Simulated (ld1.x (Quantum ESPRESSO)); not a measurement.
**Pseudopotential generation for Tb: PAW, PBE**

Task: generate the file, and judge it by its errors in other configurations, its logarithmic derivatives, its ghosts and its cutoff.

Program: ld1.x (Quantum ESPRESSO) 7.5. Reference atom: PBE, scalar-relativistic, spherical and spin-unpolarised. All values are calculated.

### 1 The design

The settings as typed:

```
element                 : terbium (Tb, Z = 65)
type                    : PAW
frozen core             : [Kr] 4d10
valence charge          : 19
reference configuration : 4f8.5 5s2 5p6 5d0.5 6s2 6p0
partial waves           : 5s (bound): rcut 1.75, rcutus 2.20 bohr; 6s (bound): rcut 1.75, rcutus 2.20 bohr; 5p (bound): rcut 2.05, rcutus 2.40 bohr; 6p (bound, empty): rcut 2.05, rcutus 2.40 bohr; 5d (bound): rcut 2.00, rcutus 2.55 bohr; 5d channel at 0.85 Ry: rcut 2.00, rcutus 2.55 bohr; 4f (bound): rcut 1.05, rcutus 1.40 bohr; 4f channel at 1 Ry: rcut 1.05, rcutus 1.40 bohr
local potential         : all-electron potential smoothed inside 1.15 bohr (lloc = -1)
core correction         : a·sin(br)/r model core inside 1.15 bohr
augmentation charge     : PSQ, inside the norm-conserving radii
```

### 2 Generation

File Tb.in:

```
 &input
   title='Tb', zed=65., rel=1, dft='PBE', iswitch=3,
   config='[Xe] 4f8.5 5d0.5 6s2 6p0',
   nld=4, rlderiv=2.75, eminld=-6.0, emaxld=5.0, deld=0.02
 /
 &inputp
   pseudotype=3, lpaw=.true., tm=.true., lloc=-1, rcloc=1.15,
   nlcc=.true., rcore=1.15,
   which_augfun='PSQ', rmatch_augfun_nc=.true.,
   file_pseudopw='Tb.UPF', file_wfcaegen='ae.wfc', file_wfcncgen='nc.wfc', file_beta='beta', file_chi='chi', file_wfcusgen='us.wfc'
 /
8
5S  1  0   2.00   0.00  1.75  2.20  0.0
6S  2  0   2.00   0.00  1.75  2.20  0.0
5P  2  1   6.00   0.00  2.05  2.40  0.0
6P  3  1   0.00   0.00  2.05  2.40  0.0
5D  3  2   0.50   0.00  2.00  2.55  0.0
5D  3  2   0.00   0.85  2.00  2.55  0.0
4F  4  3   8.50   0.00  1.05  1.40  0.0
4F  4  3   0.00   1.00  1.05  1.40  0.0
 &test
   configts(1)='4f8.5 5s2 5p6 5d0.5 6s2 6p0'
 /
```

Command:

```sh
ld1.x < Tb.in > Tb.out
```

The output, Tb.out (without the banner and most projector matrices):

```text
     Program LD1 v.7.5
     --------------------------- All-electron run ----------------------------

     Tb
     scalar relativistic calculation

     atomic number is 65.00
     dft =PBE   lsd =0 sic =0 latt =0  beta=0.20 tr2=1.0E-14
     Exchange-correlation= PBE
                           (   1   4   3   4   0   0   0)
     mesh =1263 r(mesh) =  99.54529 a.u. xmin = -7.00 dx = 0.01250
     1 Ry =  13.60569312 eV, c = 137.03599908

     n l     nl                  e(Ry)          e(Ha)          e(eV)
     1 0     1S 1( 2.00)     -3812.0332     -1906.0166    -51865.3536
     2 0     2S 1( 2.00)      -632.1154      -316.0577     -8600.3685
     2 1     2P 1( 6.00)      -561.6705      -280.8352     -7641.9159
     3 0     3S 1( 2.00)      -140.4162       -70.2081     -1910.4601
     3 1     3P 1( 6.00)      -118.6958       -59.3479     -1614.9387
     4 0     4S 1( 2.00)       -28.0160       -14.0080      -381.1769
     4 1     4P 1( 6.00)       -20.8620       -10.4310      -283.8425
     3 2     3D 1(10.00)       -90.4123       -45.2061     -1230.1219
     5 0     5S 1( 2.00)        -3.6310        -1.8155       -49.4026
     5 1     5P 1( 6.00)        -1.9401        -0.9700       -26.3964
     4 2     4D 1(10.00)       -11.0458        -5.5229      -150.2856
     4 3     4F 1( 8.50)        -0.4339        -0.2170        -5.9038
     5 2     5D 1( 0.50)        -0.1380        -0.0690        -1.8777
     6 0     6S 1( 2.00)        -0.2930        -0.1465        -3.9862
     6 1     6P 1( 0.00)        -0.0938        -0.0469        -1.2764

     final scf error:  4.4E-15 reached in  28 iterations

     Etot =  -23417.783739 Ry,  -11708.891869 Ha, -318615.179172 eV

     Ekin =   25207.013645 Ry,   12603.506823 Ha,  342958.892203 eV
     Encl =  -57217.934079 Ry,  -28608.967040 Ha, -778489.652213 eV
     Eh   =    9104.532930 Ry,    4552.266465 Ha,  123873.481075 eV
     Exc  =    -511.396235 Ry,    -255.698117 Ha,   -6957.900237 eV

     normalization and overlap integrals

     s(1S/1S) =  1.000000  <r> =   0.0215  <r2> =    0.0006  r(max) =   0.0136
     s(2S/2S) =  1.000000  <r> =   0.0915  <r2> =    0.0099  r(max) =   0.0772
     s(2P/2P) =  1.000000  <r> =   0.0809  <r2> =    0.0080  r(max) =   0.0632
     s(3S/3S) =  1.000000  <r> =   0.2394  <r2> =    0.0655  r(max) =   0.2205
     s(3P/3P) =  1.000000  <r> =   0.2381  <r2> =    0.0657  r(max) =   0.2150
     s(4S/4S) =  1.000000  <r> =   0.5412  <r2> =    0.3305  r(max) =   0.5031
     s(4P/4P) =  1.000000  <r> =   0.5732  <r2> =    0.3737  r(max) =   0.5289
     s(3D/3D) =  1.000000  <r> =   0.2165  <r2> =    0.0551  r(max) =   0.1761
     s(5S/5S) =  1.000000  <r> =   1.3170  <r2> =    1.9529  r(max) =   1.1772
     s(5P/5P) =  1.000000  <r> =   1.5537  <r2> =    2.7491  r(max) =   1.3339
     s(4D/4D) =  1.000000  <r> =   0.6227  <r2> =    0.4500  r(max) =   0.5491
     s(4F/4F) =  1.000000  <r> =   0.8711  <r2> =    1.0268  r(max) =   0.5561
     s(5D/5D) =  1.000000  <r> =   3.0938  <r2> =   12.1163  r(max) =   2.0150
     s(6S/6S) =  1.000000  <r> =   4.0394  <r2> =   18.5785  r(max) =   3.4063
     s(6P/6P) =  1.000000  <r> =   5.7620  <r2> =   38.3928  r(max) =   4.6558

     ------------------------ End of All-electron run ------------------------

     --------------------- Generating PAW atomic setup --------------------

      Generating local potential from pseudized AE potential:
      Matching radius rcloc =   1.1500

      Local pseudo, rcloc= 1.163 Estimated cut-off energy=    18.33 Ry

      Computing core charge for nlcc:

       r > 1.16 : true rho core
       r < 1.16 : rho core = a sin(br)/r    a=   5.27  b=   2.41

      Integrated core pseudo-charge :   3.03
      Wfc-us  5S rcutus= 2.227  Estimated cut-off energy=    11.27 Ry
      Wfc-us  6S rcutus= 2.227  Estimated cut-off energy=    22.82 Ry
      Wfc-us  5P rcutus= 2.400  Estimated cut-off energy=    14.75 Ry
      Wfc-us  6P rcutus= 2.400  Estimated cut-off energy=    27.03 Ry
      Wfc-us  5D rcutus= 2.523  Estimated cut-off energy=    17.70 Ry
      Wfc-us  5D rcutus= 2.523  Estimated cut-off energy=    22.48 Ry
      Wfc-us  4F rcutus= 1.385  Estimated cut-off energy=    82.98 Ry
      Wfc-us  4F rcutus= 1.385  Estimated cut-off energy=   128.93 Ry

     Required augmentation: PSQ   radius:    2.550000

     Q pseudized with Bessel functions
     Expected ecutrho=     602.7101 due to l1=  3   l2=  3

     Estimated PAW energy = -728.237079 Ryd

     The PAW screened D coefficients
    13.68621     8.17783     0.00000     0.00000     0.00000     0.00000
     0.00000     0.00000
     8.17783     4.57763     0.00000     0.00000     0.00000     0.00000
     0.00000     0.00000
     0.00000     0.00000     1.97828     1.41583     0.00000     0.00000
     0.00000     0.00000
     0.00000     0.00000     1.41583     0.69053     0.00000     0.00000
     0.00000     0.00000
     0.00000     0.00000     0.00000     0.00000     0.22032     0.24044
     0.00000     0.00000
     0.00000     0.00000     0.00000     0.00000     0.24044     0.26760
     0.00000     0.00000
     0.00000     0.00000     0.00000     0.00000     0.00000     0.00000
    -1.86122    -1.03725
     0.00000     0.00000     0.00000     0.00000     0.00000     0.00000
    -1.03725    -1.00170

     The PAW descreened D coefficients (US)
     3.90005     0.91951     0.00000     0.00000     0.00000     0.00000
     0.00000     0.00000
     0.91951    -0.42358     0.00000     0.00000     0.00000     0.00000
     0.00000     0.00000
     0.00000     0.00000     4.64734     0.15007     0.00000     0.00000
     0.00000     0.00000
     0.00000     0.00000     0.15007    -0.76289     0.00000     0.00000
     0.00000     0.00000
     0.00000     0.00000     0.00000     0.00000     1.43854     7.67265
     0.00000     0.00000
     0.00000     0.00000     0.00000     0.00000     7.67265     0.18063
     0.00000     0.00000
     0.00000     0.00000     0.00000     0.00000     0.00000     0.00000
    15.49712    11.81358
     0.00000     0.00000     0.00000     0.00000     0.00000     0.00000
    11.81358     5.17816

     ------------------- End of pseudopotential generation -------------------

     [... the all-electron block is printed once more ...]


     Computing logarithmic derivative in   2.73705
     Computing logarithmic derivative in   2.73705
     Computing the partial wave expansion
     R is outside the sphere for l=    0 j= 0.00
     R is outside the sphere for l=    0 j= 0.00
     R is outside the sphere for l=    1 j= 0.00
     R is outside the sphere for l=    1 j= 0.00
     R is outside the sphere for l=    2 j= 0.00
     R is outside the sphere for l=    2 j= 0.00
     R is outside the sphere for l=    3 j= 0.00
     R is outside the sphere for l=    3 j= 0.00

     ---------------------- Testing the pseudopotential ----------------------

     Tb
     scalar relativistic calculation

     atomic number is 65.00   valence charge is 19.00
     dft = SLA  PW   PBX  PBC   lsd =0 sic =0 latt =0  beta=0.20 tr2=1.0E-14
     mesh =1263 r(mesh) =  99.54529 xmin = -7.00 dx = 0.01250

     n l     nl             e AE (Ry)        e PS (Ry)    De AE-PS (Ry)
     4 3     4F   1( 8.50)       -0.43392       -0.43389       -0.00003
     1 0     5S   1( 2.00)       -3.63103       -3.63101       -0.00002
     2 1     5P   1( 6.00)       -1.94010       -1.94009       -0.00001
     3 2     5D   1( 0.50)       -0.13801       -0.13801       -0.00000
     2 0     6S   1( 2.00)       -0.29298       -0.29298        0.00000
     3 1     6P   1( 0.00)       -0.09382       -0.09382        0.00000

     eps = 4.1E-15  iter = 12

     Etot =  -23417.783739 Ry,  -11708.891869 Ha, -318615.179172 eV
     Etotps =  -728.237081 Ry,    -364.118540 Ha,   -9908.170241 eV

     Ekin =     490.237420 Ry,     245.118710 Ha,    6670.019899 eV
     Encl =    -948.382033 Ry,    -474.191017 Ha,  -12903.394907 eV
     Ehrt =     241.303830 Ry,     120.651915 Ha,    3283.105858 eV
     Ecxc =    -511.396298 Ry,    -255.698149 Ha,   -6957.901092 eV
     (Ecc =      -3.872659 Ry,      -1.936329 Ha,     -52.690205 eV)

     ---------------------- End of pseudopotential test ----------------------
```

Wall time 3.8 s (1 thread, shared host). (Generation and the later configuration tests together.)

All-electron and pseudo partial waves u(r) = r·R(r), from the program's wave files:

```tsv
r (bohr)	6p AE	6p PS	6s AE	6s PS
0.128	-0.0475	-0.0135	0.0572	0.1657
0.255	-0.0171	-0.0515	0.0239	0.3157
0.382	0.0904	-0.1079	-0.1442	0.4386
0.510	0.0933	-0.1742	-0.1192	0.5257
0.638	0.0244	-0.2395	0.0144	0.5706
0.765	-0.0580	-0.2937	0.1453	0.5727
0.893	-0.1250	-0.3297	0.2284	0.5359
1.020	-0.1662	-0.3424	0.2558	0.4678
1.148	-0.1827	-0.3312	0.2377	0.3764
1.275	-0.1784	-0.2988	0.1876	0.2729
1.402	-0.1587	-0.2504	0.1179	0.1654
1.530	-0.1278	-0.1916	0.0378	0.0603
1.658	-0.0897	-0.1293	-0.0451	-0.0370
1.785	-0.0479	-0.0691	-0.1251	-0.1237
1.912	-0.0044	-0.0134	-0.1999	-0.2004
2.040	0.0397	0.0371	-0.2682	-0.2685
2.168	0.0828	0.0825	-0.3285	-0.3285
2.295	0.1239	0.1239	-0.3804	-0.3804
2.422	0.1628	0.1628	-0.4245	-0.4245
2.550	0.1996	0.1996	-0.4615	-0.4615
2.678	0.2337	0.2337	-0.4916	-0.4916
2.805	0.2649	0.2649	-0.5152	-0.5152
2.932	0.2935	0.2935	-0.5334	-0.5334
3.060	0.3198	0.3198	-0.5466	-0.5466
3.188	0.3434	0.3434	-0.5554	-0.5554
3.315	0.3645	0.3645	-0.5601	-0.5601
```

### 3 Configuration tests

File Tb.test.in:

```
 &input
   title='Tb', zed=65., rel=1, dft='PBE', iswitch=2,
   config='[Xe] 4f8.5 5d0.5 6s2 6p0'
 /
 &test
   file_pseudo='Tb.UPF', nconf=8,
   configts(1)='4f8.5 5s2 5p6 5d0.5 6s2 6p0',
   configts(2)='4f9 5s2 5p6 5d0 6s2 6p0',
   configts(3)='4f9 5s2 5p6 5d0 6s1 6p0',
   configts(4)='4f9 5s2 5p6 5d0 6s0 6p0',
   configts(5)='4f9 5s2 5p6 5d0.5 6s1.5 6p0',
   configts(6)='4f9 5s1 5p6 5d0 6s2 6p0',
   configts(7)='4f10 5s2 5p6 5d0 6s0 6p0',
   configts(8)='4f9 5s2 5p6 5d0 6s1.5 6p0'
 /
```

Command:

```sh
ld1.x < Tb.test.in > Tb.test.out
```

Tb.test.out, the pseudopotential blocks, each with the warnings that came before it (excerpt; [...] marks lines left out):

```text
     ---------------------- Testing the pseudopotential ----------------------

     Tb
     scalar relativistic calculation

     atomic number is 65.00   valence charge is 19.00
     dft =SLA  PW   PBX  PBC   lsd =0 sic =0 latt =0  beta=0.20 tr2=1.0E-14
     mesh =1263 r(mesh) =  99.54529 xmin = -7.00 dx = 0.01250

     n l     nl             e AE (Ry)        e PS (Ry)    De AE-PS (Ry)
     4 3     4F   1( 8.50)       -0.43392       -0.43389       -0.00003
     1 0     5S   1( 2.00)       -3.63103       -3.63101       -0.00002
     2 1     5P   1( 6.00)       -1.94010       -1.94009       -0.00001
     3 2     5D   1( 0.50)       -0.13801       -0.13801       -0.00000
     2 0     6S   1( 2.00)       -0.29298       -0.29298        0.00000
     3 1     6P   1( 0.00)       -0.09382       -0.09382        0.00000

     eps = 4.1E-15  iter = 12

     Etot =  -23417.783740 Ry,  -11708.891870 Ha, -318615.179183 eV
     Etotps =  -728.237081 Ry,    -364.118540 Ha,   -9908.170241 eV

     Ekin =     490.237420 Ry,     245.118710 Ha,    6670.019893 eV
     Encl =    -948.382033 Ry,    -474.191016 Ha,  -12903.394900 eV
     Ehrt =     241.303830 Ry,     120.651915 Ha,    3283.105858 eV
     Ecxc =    -511.396298 Ry,    -255.698149 Ha,   -6957.901091 eV
     (Ecc =      -3.872659 Ry,      -1.936329 Ha,     -52.690205 eV)

     ---------------------- End of pseudopotential test ----------------------

     BEWARE! Errors in PS-KS equations
     Warning: n=1, l=0 expected 0 nodes, found 1
     Warning: n=2, l=0 expected 1 nodes, found 2
     Warning: n=2, l=1 expected 0 nodes, found 1
     ---------------------- Testing the pseudopotential ----------------------

     Tb
     [...]
     n l     nl             e AE (Ry)        e PS (Ry)    De AE-PS (Ry)
     4 3     4F   1( 9.00)       -0.22265       -0.09888       -0.12377  !
     1 0     5S   1( 2.00)       -3.48997       -2.99503       -0.49494  !
     2 1     5P   1( 6.00)       -1.82491       -1.82491        0.00000
     3 2     5D   1( 0.00)       -0.09556       -0.09556        0.00000
     2 0     6S   1( 2.00)       -0.27228       -0.16718       -0.10510  !
     3 1     6P   1( 0.00)       -0.08613       -0.08613        0.00000

     eps = 9.6E-16  iter = 17

     Etot =  -23417.890058 Ry,  -11708.945029 Ha, -318616.625721 eV
     Etotps =  -486.305003 Ry,    -243.152501 Ha,   -6616.516632 eV
     dEtot_ae =      -0.106319 Ry
     dEtot_ps =     241.932078 Ry,   Delta E=    -242.038397 Ry

     [...]
     ---------------------- End of pseudopotential test ----------------------
```

7 tests gave no usable energy difference (4f9 5s2 5p6 5d0 6s2 6p0; 4f9 5s2 5p6 5d0 6s1 6p0; 4f9 5s2 5p6 5d0 6s0 6p0; 4f9 5s2 5p6 5d0.5 6s1.5 6p0; others); the test run stopped with "negative rho".

### 4 Does it scatter like the atom?

Taken from the files of the generation run. The phase is arctan(r·u′/u) with u = r·R, unwrapped, with energies in Ry. A pole is an energy at which the radial function vanishes at the test radius. The pseudo phase is shifted by a multiple of π to meet the all-electron one at the reference energy. Levels narrower than the energy grid can be missing from the poles. Left out: s, p, where the overlap operator is not positive , so their phases aren't trusted. The last column is the largest difference on the grid between −1 and +1 Ry.

| channel | radius (bohr) | reference (Ry) | poles AE | poles PS | window around the reference with phases within 0.05 rad (Ry) | largest difference near zero (rad) |
| --- | --- | --- | --- | --- | --- | --- |
| d | 2.74 | -0.14 | 0.87 | 0.87 | below 3.2 | 0.000 |
| f | 2.74 | -0.43 | -0.40, 3.99 | -0.40, 3.99 | the whole range | 0.000 |

Phases (rad) along the scan:

```tsv
E (Ry)	d AE	d PS	f AE	f PS
-6.00	1.419	1.418	1.430	1.430
-5.48	1.411	1.411	1.424	1.424
-4.96	1.402	1.402	1.418	1.418
-4.44	1.392	1.392	1.410	1.410
-3.92	1.379	1.379	1.401	1.401
-3.40	1.363	1.363	1.391	1.391
-2.88	1.343	1.342	1.379	1.379
-2.36	1.313	1.313	1.363	1.363
-1.84	1.269	1.269	1.343	1.343
-1.32	1.190	1.190	1.313	1.313
-0.80	0.996	0.996	1.250	1.250
-0.28	0.055	0.055	-1.774	-1.774
0.24	-1.270	-1.270	-1.920	-1.920
0.76	-1.540	-1.540	-2.058	-2.058
1.28	-1.655	-1.655	-2.374	-2.374
1.80	-1.744	-1.744	-3.328	-3.328
2.32	-1.848	-1.850	-4.209	-4.209
2.84	-2.029	-2.040	-4.496	-4.496
3.36	-2.518	-2.592	-4.623	-4.622
3.88	-3.703	-3.839	-4.699	-4.699
4.40	-4.281	-4.344	-4.759	-4.758
4.92	-4.474	-4.516	-4.816	-4.815
```

### 5 Plane-wave convergence, by spherical Bessel functions

This step uses the generator's waves and projectors in a separate script. Basis: spherical Bessel functions vanishing at 20 bohr, q² up to the cutoff; potential fixed at the reference.

No cutoffs are read. The overlap operator is not positive in s, p (lowest eigenvalue -0.310), so the test is not defined there. The ghost test is not conclusive.

### 6 Summary of results

| quantity | value |
| --- | --- |
| cutoffs | not determined |
| bound ghosts | not determined |
| configuration tests | no usable energy difference |
| largest phase difference near zero energy, channels read | 0.000 rad |
| lowest eigenvalue of the overlap (Bessel basis) | -0.310 (p) |
| density cutoff estimated by the generator | 603 Ry |

In words: The overlap operator is not positive definite in s, p, so a plane-wave run would break down once the basis is large enough. The test run broke off, so later configurations gave nothing; no test gave an energy difference. No cutoffs are read. Ghosts could not be judged. Near zero energy the phases of the channels with partial waves that could be evaluated agree within 0.001 rad.
